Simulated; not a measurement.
This script makes an atomisation energy of CH₄AlCl, SMILES [CH3][AlH][Cl] with the program through its Python package.

`run_tae.py`
```python
from collections import Counter
from dataclasses import dataclass

import dft as az
from ase import Atoms


@dataclass
class Settings:
    basis_set: str = "pcseg-2"
    method: str = "ccsd_t"


settings = Settings()


def energy_of(molecule, charge=0, unpaired=0):
    calc = molecule.calculation().basis(gaussian=settings.basis_set).correlation(settings.method)
    if charge:
        calc = calc.charge(charge)
    if unpaired:
        calc = calc.spin("collinear", total=unpaired)
    report = calc.run().report
    if report["published_state_doubts"]:
        print("  doubts:", report["published_state_doubts"])
    return report["free_energy_ev"]

atoms = Atoms(["C", "Al", "Cl", "H", "H", "H", "H"], positions=[
    [-0.6966, 0.5028, -0.2909],
    [0.8563, -0.5159, 0.2092],
    [0.6641, -2.079, 1.7461],
    [-0.4819, 1.6335, -0.1083],
    [-1.6151, 0.202, 0.276],
    [-0.9554, 0.4171, -1.3834],
    [2.2897, -0.2285, -0.4945],
])
system = az.Crystal.molecule_from_ase(atoms)

unpaired = {"C": 2, "Al": 1, "Cl": 1, "H": 1}
counts = Counter(site.symbol for site in system.cartesian_sites)
atom_energy = {s: energy_of(az.Crystal.molecule().atom(s, (0, 0, 0)), 0, unpaired[s]) for s in counts}
whole = energy_of(system, 0, 0)
for s, e in atom_energy.items():
    print(f"{s:2s} x{counts[s]}  {e:14.5f} eV")
print(f"CH4AlCl: {whole:.5f} eV")
split = sum(counts[s] * e for s, e in atom_energy.items()) - whole
print(f"atomisation energy (no zero-point term): {23.060548 * split:.1f} kcal/mol, {split / sum(counts.values()):.3f} eV an atom")
```

What does it cost to take this molecule apart into atoms?

539.2 kcal/mol from the electronic energies, without the zero-point term.

What the script printed:

```console
$ python run_tae.py
C  x1     -1027.91089 eV
Al x1     -6582.83436 eV
Cl x1    -12507.81602 eV
H  x4       -13.60238 eV
CH4AlCl: -20196.35289 eV
atomisation energy (no zero-point term): 539.2 kcal/mol, 3.340 eV an atom
```

What to keep in mind:
- These settings explore the input space; basis and method may be short of convergence.
- The geometry is a force-field or estimated start, not a minimum of this method, and the basis set is short of its limit. All parts are taken at fixed geometry, without zero-point energy.
- Finished in 27 s on 1 thread of Arm Neoverse V1 (shared host), peak memory 1 GiB.
